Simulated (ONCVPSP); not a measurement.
**Pseudopotential generation for lutetium: ONCV, LDA (Perdew-Wang 92)**

Aim: build the potential from the settings below, then test how well it stands in for the atom: other configurations, scattering, ghost states and the plane-wave cutoff that it needs.

Program: ONCVPSP 4.0.1.1 (patched build). Reference atom: LDA (Perdew-Wang 92), scalar-relativistic, spherical and spin-unpolarised. All values are calculated.

**1. Starting point**

Typed settings, in words:

- element: lutetium (Lu, Z = 71)
- type: optimised norm-conserving Vanderbilt (ONCV)
- frozen core: [Kr] 4d10
- valence charge: 25
- reference configuration: 4f13 5s2 5p6 5d2 6s2
- partial waves: 5s+6s: rc 2.10 bohr, ncon 4, nbas 9, qcut 7.4 1/bohr, 2 projectors; 5p: rc 2.15 bohr, ncon 4, nbas 8, qcut 5.4 1/bohr, 2 projectors, debl 0.4 Ha; 5d: rc 3.00 bohr, ncon 5, nbas 9, qcut 5.9 1/bohr, 2 projectors, debl 2.4 Ha; 4f: rc 0.95 bohr, ncon 3, nbas 8, qcut 21.2 1/bohr, 3 projectors, debl 3.2 Ha
- local potential: polynomial inside 0.80 bohr (lpopt 5, dvloc0 3 Ha)
- core correction: Teter function, fcfact 2.75, rcfact 1.8

The nodes and maxima of the atom's own shells, from an earlier all-electron run, set the scale for the radii.

All-electron outer shells of the reference configuration (LDA (PZ), scalar-relativistic, ld1.x):

```json
{"shell": "4d", "level (eV)": "-199.84", "outermost node (bohr)": "0.23", "outermost maximum (bohr)": "0.48"}
{"shell": "5s", "level (eV)": "-65.33", "outermost node (bohr)": "0.57", "outermost maximum (bohr)": "1.04"}
{"shell": "5p", "level (eV)": "-35.00", "outermost node (bohr)": "0.61", "outermost maximum (bohr)": "1.18"}
{"shell": "4f", "level (eV)": "-16.98", "outermost node (bohr)": "–", "outermost maximum (bohr)": "0.47"}
{"shell": "6s", "level (eV)": "-5.17", "outermost node (bohr)": "1.39", "outermost maximum (bohr)": "2.93"}
{"shell": "5d", "level (eV)": "-2.99", "outermost node (bohr)": "0.68", "outermost maximum (bohr)": "1.71"}
{"shell": "6p", "level (eV)": "-1.46", "outermost node (bohr)": "1.68", "outermost maximum (bohr)": "4.11"}
```

**2. Generation**

The input, Lu.dat:

```
# ATOM AND REFERENCE CONFIGURATION
# atsym  z   nc   nv     iexc    psfile
  Lu 71.00    9    5  -001012      upf
#
#   n    l    f
    1    0    2.00
    2    0    2.00
    2    1    6.00
    3    0    2.00
    3    1    6.00
    3    2   10.00
    4    0    2.00
    4    1    6.00
    4    2   10.00
    4    3   13.00
    5    0    2.00
    5    1    6.00
    5    2    2.00
    6    0    2.00
#
# PSEUDOPOTENTIAL AND OPTIMIZATION
# lmax
    3
#
#   l,   rc,      ep,       ncon, nbas, qcut
    0    2.10    0.00    4    9    7.40
    1    2.15    0.00    4    8    5.40
    2    3.00    0.00    5    9    5.90
    3    0.95    0.00    3    8   21.20
#
# LOCAL POTENTIAL
# lloc, lpopt,  rc(5),   dvloc0
    4    5    0.80    3.00
#
# VANDERBILT-KLEINMAN-BYLANDER PROJECTORs
# l, nproj, debl
    0    2    1.20
    1    2    0.40
    2    2    2.40
    3    3    3.20
#
# MODEL CORE CHARGE
# icmod, fcfact, rcfact
    3    2.75    1.80
#
# LOG DERIVATIVE ANALYSIS
# epsh1, epsh2, depsh
   -4.00    5.00    0.02
#
# OUTPUT GRID
# rlmax, drl
    6.00    0.01
#
# TEST CONFIGURATIONS
# ncnf
    4
# nvcnf
#   n    l    f
    5
    4    3   14.00
    5    0    2.00
    5    1    6.00
    5    2    1.00
    6    0    2.00
#
    5
    4    3   14.00
    5    0    2.00
    5    1    6.00
    5    2    1.00
    6    0    1.00
#
    5
    4    3   14.00
    5    0    2.00
    5    1    6.00
    5    2    1.00
    6    0    0.00
#
    5
    4    3   13.00
    5    0    2.00
    5    1    6.00
    5    2    2.00
    6    0    1.00
#
```

Started as:

```console
$ oncvpsp.x < Lu.dat > Lu.out
```

What the program wrote to Lu.out (without the consistency checks and plot data):

```text
ONCVPSP  (Optimized Norm-Conservinng Vanderbilt PSeudopotential)
scalar-relativistic version 4.0.1.1, modified

#   n    l    f        energy (Ha)
    1    0    2.00    -2.3225210E+03
    2    0    2.00    -3.9564059E+02
    2    1    6.00    -3.4822020E+02
    3    0    2.00    -8.9904966E+01
    3    1    6.00    -7.5677510E+01
    3    2   10.00    -5.8566085E+01
    4    0    2.00    -1.8122702E+01
    4    1    6.00    -1.3445391E+01
    4    2   10.00    -7.3439239E+00
    4    3   13.00    -6.2421284E-01
    5    0    2.00    -2.4009478E+00
    5    1    6.00    -1.2863589E+00
    5    2    2.00    -1.0960895E-01
    6    0    2.00    -1.8973194E-01

Reference configufation results
  iterations    32
  all-electron total energy (Ha)   -1.45541202D+04

Begin loop to  construct optimized pseudo wave functions
and semi-local pseudopoentials for all angular momenta

Calculating optimized projector #   1

 for l=   0

    Fraction of norm inside rc  0.980252
    Optimizing pswf for qcut=   7.41 a_B^-1,  ecut=  27.42 Ha
    Residual kinetic energy error=  6.73D-09 Ha

    Energy error per electron        Cutoff
         Ha          eV             Ha
         0.01000     0.27211       10.55
         0.00100     0.02721       15.05
         0.00010     0.00272       18.37
         0.00001     0.00027       21.28

Calculating optimized projector #   2

 for l=   0

    Fraction of norm inside rc  0.103004
    Optimizing pswf for qcut=   7.41 a_B^-1,  ecut=  27.42 Ha
    Residual kinetic energy error=  1.67D-08 Ha

    Energy error per electron        Cutoff
         Ha          eV             Ha
         0.01000     0.27211        7.39
         0.00100     0.02721       13.86
         0.00010     0.00272       18.04
         0.00001     0.00027       21.36

WARNING wellstate: negative energy specified for n= 6 l=  1
WARNING scattering state with energy  0.25000000
WARNING will be used for the first projector

   Wellstate for l =  1  n =  6
     eigenvalue =   0.2500
     asymptotic potential =   0.7500
     half-point radius =  3.6704

Calculating optimized projector #   1

 for l=   1

    Fraction of norm inside rc  0.934122
    Optimizing pswf for qcut=   5.41 a_B^-1,  ecut=  14.62 Ha
    Residual kinetic energy error=  9.73D-07 Ha

    Energy error per electron        Cutoff
         Ha          eV             Ha
         0.01000     0.27211        7.67
         0.00100     0.02721        9.97
         0.00010     0.00272       11.76
         0.00001     0.00027       13.35

Calculating optimized projector #   2

 for l=   1

    Fraction of norm inside rc  0.137390
    Optimizing pswf for qcut=   5.41 a_B^-1,  ecut=  14.62 Ha
    Residual kinetic energy error=  1.19D-05 Ha

    Energy error per electron        Cutoff
         Ha          eV             Ha
         0.01000     0.27211        6.65
         0.00100     0.02721        8.92
         0.00010     0.00272       10.86
         0.00001     0.00027       16.09

   Wellstate for l =  2  n =  8
     eigenvalue =   2.2904
     asymptotic potential =   2.7904
     half-point radius =  5.2497

Calculating optimized projector #   1

 for l=   2

    Fraction of norm inside rc  0.732920
    Optimizing pswf for qcut=   5.90 a_B^-1,  ecut=  17.41 Ha
    Residual kinetic energy error=  2.01D-08 Ha

    Energy error per electron        Cutoff
         Ha          eV             Ha
         0.01000     0.27211        7.59
         0.00100     0.02721       10.17
         0.00010     0.00272       12.37
         0.00001     0.00027       14.00

Calculating optimized projector #   2

 for l=   2

    Fraction of norm inside rc  0.218452
    Optimizing pswf for qcut=   5.90 a_B^-1,  ecut=  17.41 Ha
    Residual kinetic energy error=  3.13D-06 Ha

    Energy error per electron        Cutoff
         Ha          eV             Ha
         0.01000     0.27211        9.66
         0.00100     0.02721       12.23
         0.00010     0.00272       14.41
         0.00001     0.00027       16.59

   Wellstate for l =  3  n =  6
     eigenvalue =   2.5758
     asymptotic potential =   3.0758
     half-point radius =  3.2029

   Wellstate for l =  3  n =  6
     eigenvalue =   5.7758
     asymptotic potential =   6.2758
     half-point radius =  2.0536

Calculating optimized projector #   1

 for l=   3

    Fraction of norm inside rc  0.810838
    Optimizing pswf for qcut=  21.20 a_B^-1,  ecut= 224.80 Ha
    Residual kinetic energy error=  1.88D-07 Ha

    Energy error per electron        Cutoff
         Ha          eV             Ha
         0.01000     0.27211      147.72
         0.00100     0.02721      169.13
         0.00010     0.00272      186.48
         0.00001     0.00027      200.72

Calculating optimized projector #   2

 for l=   3

    Fraction of norm inside rc  0.036614
    Optimizing pswf for qcut=  21.20 a_B^-1,  ecut= 224.80 Ha
    Residual kinetic energy error=  2.75D-08 Ha

    Energy error per electron        Cutoff
         Ha          eV             Ha
         0.01000     0.27211      127.29
         0.00100     0.02721      154.21
         0.00010     0.00272      176.02
         0.00001     0.00027      193.83

Calculating optimized projector #   3

 for l=   3

    Fraction of norm inside rc  0.072658
    Optimizing pswf for qcut=  21.20 a_B^-1,  ecut= 224.80 Ha
    Residual kinetic energy error=  2.10D-07 Ha

[... 56 lines left out ...]
   -1.466644D-02
   -1.636613D-03   -1.949046D-03   -3.386603D-03   -1.466361D-02
   -2.249187D-02

rms 2nd derivative error    5.121860E-03

rmatch, rhocmatch    0.7060   38.2875

Teter function model core charge with specified parameters

d2excps - pseudofunction derivatives with core correction

   -2.996209D-02   -1.343208D-02   -8.782370D-03   -2.280516D-03
   -1.163860D-03
   -1.343208D-02   -1.736050D-02   -1.641570D-02   -7.285415D-03
   -1.562106D-03
   -8.782338D-03   -1.641562D-02   -1.789067D-02   -1.090573D-02
   -3.130241D-03
   -2.280477D-03   -7.285329D-03   -1.090556D-02   -1.651761D-02
   -1.461192D-02
   -1.163838D-03   -1.562064D-03   -3.130025D-03   -1.460910D-02
   -2.246154D-02

rms 2nd derivative error    2.904301E-03

Pseudoatom total energy -273.790179

Diagnostic tests using Vanderbilt-Kleinman-Bylander pseudopotentials
  1 or more projectors used as specified by nproj input data

   l    rcore       rmatch      e in        delta e   norm test  slope test

   0   2.1098667   2.1739268  -2.4009478   0.0000023   1.0002018   1.0001864
   0   2.1098667   2.1739268  -0.1897319   0.0000013   1.0000235   1.0000180

   1   2.1609610   2.2265725  -1.2863589  -0.0000007   1.0001057   1.0001059
   1   2.1609610   2.2265725   0.2500000   0.0000062   1.0002881   1.0002881

   2   3.0028655   3.0940390  -0.1096090  -0.0000023   1.0000666   1.0000562
   2   3.0028655   3.0940390   2.2903910   0.0000062   1.0002345   1.0002345

   3   0.9521899   0.9811005  -0.6242128  -0.0000307   1.0004674   1.0004254
   3   0.9521899   0.9811005   2.5757872   0.0000678   1.0008188   1.0008188
   3   0.9521899   0.9811005   5.7757872   0.0004439   1.0008269   1.0008269

 Testing for bound ghosts
   n   l    E NL Schr. Eq   E Basis Diag.   E Cutoff

       0                       -9.391771     79.01  WARNING - GHOST(-)
   1   0       -2.400946       -2.400941     79.01
   2   0       -0.189731       -0.171021     79.01

   2   1       -1.286360       -1.286351     65.19

   3   2       -0.109611       -0.109153     49.16

   4   3       -0.624244       -0.620610    544.65

 Testing for highly-localized positive-energy ghosts
       l    <radius>/rc     E Basis Diag.   E Cutoff

       1        0.200312        0.992190     65.19  WARNING - GHOST(+)

       2        0.225230        0.764090     49.16  WARNING - GHOST(+)

Test configuration 0

   n   l     f        eae           eps        diff
   1   0  2.0000-2322.52103705
   2   0  2.0000 -395.64059081
   2   1  6.0000 -348.22020093
   3   0  2.0000  -89.90496628
   3   1  6.0000  -75.67751006
   3   2 10.0000  -58.56608506
   4   0  2.0000  -18.12270181
   4   1  6.0000  -13.44539116
   4   2 10.0000   -7.34392386
   4   3 13.0000   -0.62421284   -0.62424350   -3.07D-05
   5   0  2.0000   -2.40094781   -2.40094551    2.30D-06
   5   1  6.0000   -1.28635890   -1.28635959   -6.86D-07
   5   2  2.0000   -0.10960895   -0.10961127   -2.31D-06
   6   0  2.0000   -0.18973194   -0.18973063    1.31D-06

    Total energies and differences
      AE_ref= -1.45541202D+04  AE_tst= -1.45541202D+04  dif=  0.00D+00
      PS_ref= -2.73790179D+02  PS_tst= -2.73790179D+02  dif= -5.12D-13
      PSP excitation error=  5.12D-13

Test configuration 1

   n   l     f        eae           eps        diff
   1   0  2.0000-2322.24401022
   2   0  2.0000 -395.34228848
   2   1  6.0000 -347.92501309
   3   0  2.0000  -89.57247164
   3   1  6.0000  -75.34564769
   3   2 10.0000  -58.23769575
   4   0  2.0000  -17.80721084
   4   1  6.0000  -13.13671423
   4   2 10.0000   -7.04521596
   4   3 14.0000   -0.36053176   -0.35961972    9.12D-04
   5   0  2.0000   -2.24892546   -2.23412597    1.48D-02
   5   1  6.0000   -1.16815000   -1.16347931    4.67D-03
   5   2  1.0000   -0.07043607   -0.07251860   -2.08D-03
   6   0  2.0000   -0.17645374   -0.17539064    1.06D-03

    Total energies and differences
      AE_ref= -1.45541202D+04  AE_tst= -1.45545224D+04  dif= -4.02D-01
      PS_ref= -2.73790179D+02  PS_tst= -2.74188866D+02  dif= -3.99D-01
      PSP excitation error= -3.50D-03

Test configuration 2

   n   l     f        eae           eps        diff
   1   0  2.0000-2322.49614261
   2   0  2.0000 -395.59307610
   2   1  6.0000 -348.17588186
   3   0  2.0000  -89.82281285
   3   1  6.0000  -75.59599748
   3   2 10.0000  -58.48803200
   4   0  2.0000  -18.05772098
   4   1  6.0000  -13.38727143
   4   2 10.0000   -7.29579074
   4   3 14.0000   -0.61103807   -0.61116174   -1.24D-04
   5   0  2.0000   -2.49978244   -2.48519562    1.46D-02
   5   1  6.0000   -1.41861509   -1.41394562    4.67D-03
   5   2  1.0000   -0.29946082   -0.30202570   -2.56D-03
   6   0  1.0000   -0.38539707   -0.38415738    1.24D-03

    Total energies and differences
      AE_ref= -1.45541202D+04  AE_tst= -1.45542440D+04  dif= -1.24D-01
      PS_ref= -2.73790179D+02  PS_tst= -2.73911539D+02  dif= -1.21D-01
      PSP excitation error= -2.44D-03

Test configuration 3

   n   l     f        eae           eps        diff
   1   0  2.0000-2322.79349022
   2   0  2.0000 -395.88840786
   2   1  6.0000 -348.47135001
   3   0  2.0000  -90.11703373
   3   1  6.0000  -75.89023649
   3   2 10.0000  -58.78231465
   4   0  2.0000  -18.35232717
   4   1  6.0000  -13.68200396
   4   2 10.0000   -7.59062942
   4   3 14.0000   -0.90571915   -0.90693049   -1.21D-03
   5   0  2.0000   -2.79517797   -2.78045937    1.47D-02
   5   1  6.0000   -1.71226455   -1.70728256    4.98D-03
   5   2  1.0000   -0.56362515   -0.56643533   -2.81D-03

    Total energies and differences
      AE_ref= -1.45541202D+04  AE_tst= -1.45537455D+04  dif=  3.75D-01
      PS_ref= -2.73790179D+02  PS_tst= -2.73414278D+02  dif=  3.76D-01
      PSP excitation error= -1.17D-03

Test configuration 4

   n   l     f        eae           eps        diff
   1   0  2.0000-2322.77938337
   2   0  2.0000 -395.89741555
   2   1  6.0000 -348.47709705
   3   0  2.0000  -90.16169749
   3   1  6.0000  -75.93424499
   3   2 10.0000  -58.82274683
   4   0  2.0000  -18.37950014
   4   1  6.0000  -13.70218668
   4   2 10.0000   -7.60066080
   4   3 13.0000   -0.88081901   -0.88244296   -1.62D-03
   5   0  2.0000   -2.65741994   -2.65787884   -4.59D-04
   5   1  6.0000   -1.54274699   -1.54282828   -8.13D-05
   5   2  2.0000   -0.35108912   -0.35104294    4.62D-05
   6   0  1.0000   -0.40775426   -0.40780728   -5.30D-05

    Total energies and differences
      AE_ref= -1.45541202D+04  AE_tst= -1.45538239D+04  dif=  2.96D-01
      PS_ref= -2.73790179D+02  PS_tst= -2.73493715D+02  dif=  2.96D-01
      PSP excitation error= -1.19D-04
```

Wall time 11 s (1 thread of Neoverse-N1, shared host).

The projector energies used in the p channel were -1.286, 0.250 Ha; the program set a typed value aside.

All-electron and pseudo partial waves u(r) = r·R(r), from the program's wave files:

```csv
r (bohr),5s AE,5s PS,5d AE,5d PS
0.150,0.3958,0.1765,0.1597,0.0024
0.300,-0.3882,0.3602,-0.1749,0.0192
0.450,-0.4789,0.5489,-0.2669,0.0616
0.600,0.1604,0.7275,-0.1135,0.1337
0.750,0.7366,0.8731,0.1030,0.2301
0.900,1.0354,0.9634,0.2971,0.3390
1.050,1.1029,0.9858,0.4448,0.4461
1.200,1.0323,0.9421,0.5467,0.5386
1.350,0.8975,0.8473,0.6109,0.6080
1.500,0.7448,0.7235,0.6463,0.6514
1.650,0.5990,0.5924,0.6606,0.6706
1.800,0.4712,0.4699,0.6599,0.6705
1.950,0.3647,0.3646,0.6489,0.6572
2.100,0.2789,0.2789,0.6310,0.6362
2.250,0.2113,0.2113,0.6086,0.6111
2.400,0.1590,0.1589,0.5835,0.5844
2.550,0.1189,0.1189,0.5568,0.5571
2.700,0.0885,0.0885,0.5296,0.5296
2.850,0.0656,0.0656,0.5022,0.5022
3.000,0.0485,0.0485,0.4753,0.4752
3.150,0.0358,0.0358,0.4489,0.4489
3.300,0.0263,0.0263,0.4233,0.4233
3.450,0.0193,0.0193,0.3987,0.3987
3.600,0.0142,0.0142,0.3751,0.3750
3.750,0.0104,0.0104,0.3525,0.3525
3.900,0.0076,0.0076,0.3309,0.3309
```

Densities times 4π (e/bohr³); a dash where the program caps the true core:

```csv
r (bohr),pseudo valence,true core,model core
0.150,6.87,–,100.7
0.450,119.7,230.3,70.49
0.750,31.03,26.24,33.6
1.050,11.59,1.743,10.2
1.350,5.115,0.115,1.69
1.650,2.185,0.00804,0.09304
1.950,0.9529,0.0005933,0.0004025
2.250,0.4727,4.565e-05,0.00138
2.550,0.2747,3.631e-06,8.737e-07
2.850,0.1782,3e-07,8.914e-05
3.150,0.1218,0,5.039e-07
3.450,0.08484,0,1.044e-05
3.750,0.0592,0,4.574e-07
```

**3. Transferability, from the output's test configurations**

Excitation and ionisation energies from 4f13 5s2 5p6 5d2 6s2, with the error of the potential.

| valence configuration | charge | ΔE all-electron (eV) | error AE − PS (meV) |
| --- | --- | --- | --- |
| 4f14 5s2 5p6 5d1 6s2 | 0 | -10.944 | -95 |
| 4f14 5s2 5p6 5d1 6s1 | +1 | -3.369 | -66 |
| 4f14 5s2 5p6 5d1 6s0 | +2 | 10.197 | -32 |
| 4f13 5s2 5p6 5d2 6s1 | +1 | 8.064 | -3.2 |

**4. Does it scatter like the atom?**

Taken from the files of the generation run. The phase is arctan(r·R′/R) of the radial function R, unwrapped, with energies in Ha. A pole is an energy at which the radial function vanishes at the test radius. The pseudo phase is shifted by a multiple of π to meet the all-electron one at the reference energy. Levels narrower than the energy grid can be missing from the poles. The last column is the largest difference on the grid between −0.5 and +0.5 Ha.

| channel | radius (bohr) | reference (Ha) | poles AE | poles PS | window around the reference with phases within 0.05 rad (Ha) | largest difference near zero (rad) |
| --- | --- | --- | --- | --- | --- | --- |
| s | 2.14 | -0.19 | -2.27, 3.29 | -2.27, 3.25 | the whole range | 0.000 |
| p | 2.19 | -1.29 | -1.01, 4.16 | -1.02, 0.99, 4.21 | below 0.9 | 0.000 |
| d | 3.04 | -0.11 | 0.12, 2.43 | 0.12, 0.77, 2.43 | below 0.7 | 0.000 |
| f | 0.96 | -0.62 | 0.93 | 0.93 | the whole range | 0.000 |

Phases (rad) along the scan:

```csv
E (Ha),d AE,d PS,f AE,f PS
-3.98,1.438,1.438,0.914,0.914
-3.50,1.427,1.427,0.807,0.807
-3.02,1.414,1.414,0.648,0.648
-2.54,1.397,1.397,0.395,0.395
-2.06,1.373,1.373,0.000,0.000
-1.58,1.336,1.336,-0.490,-0.490
-1.10,1.268,1.268,-0.903,-0.903
-0.62,1.070,1.070,-1.174,-1.174
-0.14,-1.009,-1.009,-1.347,-1.347
0.34,-1.756,-1.757,-1.465,-1.465
0.82,-2.582,-5.629,-1.553,-1.553
1.30,-4.326,-7.464,-1.623,-1.623
1.78,-4.586,-7.728,-1.682,-1.682
2.26,-4.686,-7.828,-1.737,-1.737
2.74,-4.759,-7.900,-1.789,-1.789
3.22,-4.851,-7.990,-1.842,-1.842
3.70,-5.114,-8.226,-1.899,-1.899
4.18,-7.162,-10.125,-1.962,-1.962
4.66,-7.659,-10.769,-2.036,-2.036
```

**5. Convergence and ghost test**

From the same output: the cutoffs (Ha) at which the residual kinetic energy of the hardest occupied pseudo-wave falls to 1 and 0.1 mHa per electron are 169 Ha and 186 Ha.

The program's own ghost test: GHOST(-) flagged for s at -255.6 eV; GHOST(+) flagged for p at 27.0 eV, d at 20.8 eV.

Cutoff (Ha) at which the first wave of each channel reaches a given error (Ha per electron):

```csv
error,s,p,d,f
1.0e-02,10.5,7.7,7.6,147.7
3.2e-03,13.0,8.8,8.9,158.6
1.0e-03,15.0,10.0,10.2,169.1
3.2e-04,16.7,10.9,11.2,178.2
1.0e-04,18.4,11.8,12.4,186.5
3.2e-05,19.8,12.6,13.2,194.4
1.0e-05,21.3,13.3,14.0,200.7
```

**6. Results**

```
                                                quantity                              value
  cutoffs for 1 and 0.1 mHa per electron, occupied waves                  169 Ha and 186 Ha
                                            bound ghosts                    s at -255.56 eV
                                          GHOST(+) flags             p at 27 eV, d at 21 eV
                            largest test error (AE − PS)  -95 meV, for 4f14 5s2 5p6 5d1 6s2
largest phase difference near zero energy, channels read                          0.000 rad
 rms error of d²Exc/dn², without and with the model core                  5.12 and 2.90 mHa
                 projector energies reset by the program                p: -1.286, 0.250 Ha
```

A bound ghost (s) makes it unfit for use: electrons can fall into a state that the atom doesn't have. By total energies transferability is fair: the largest error is 95 meV on 10.9 eV, for 4f14 5s2 5p6 5d1 6s2. By its cutoff, 169 Ha for the looser tolerance, it is very hard. At the looser tolerance the 4f wave is the slowest; 5s needs 15 Ha. Near zero energy the phases of the channels with partial waves agree within 0.001 rad. The pseudo curves have poles with no partner nearby in the atom's: p at 0.99 Ha, d at 0.77 Ha. At positive energy that is a spurious or a displaced resonance. The program also flags highly localised states, GHOST(+) (p, d).
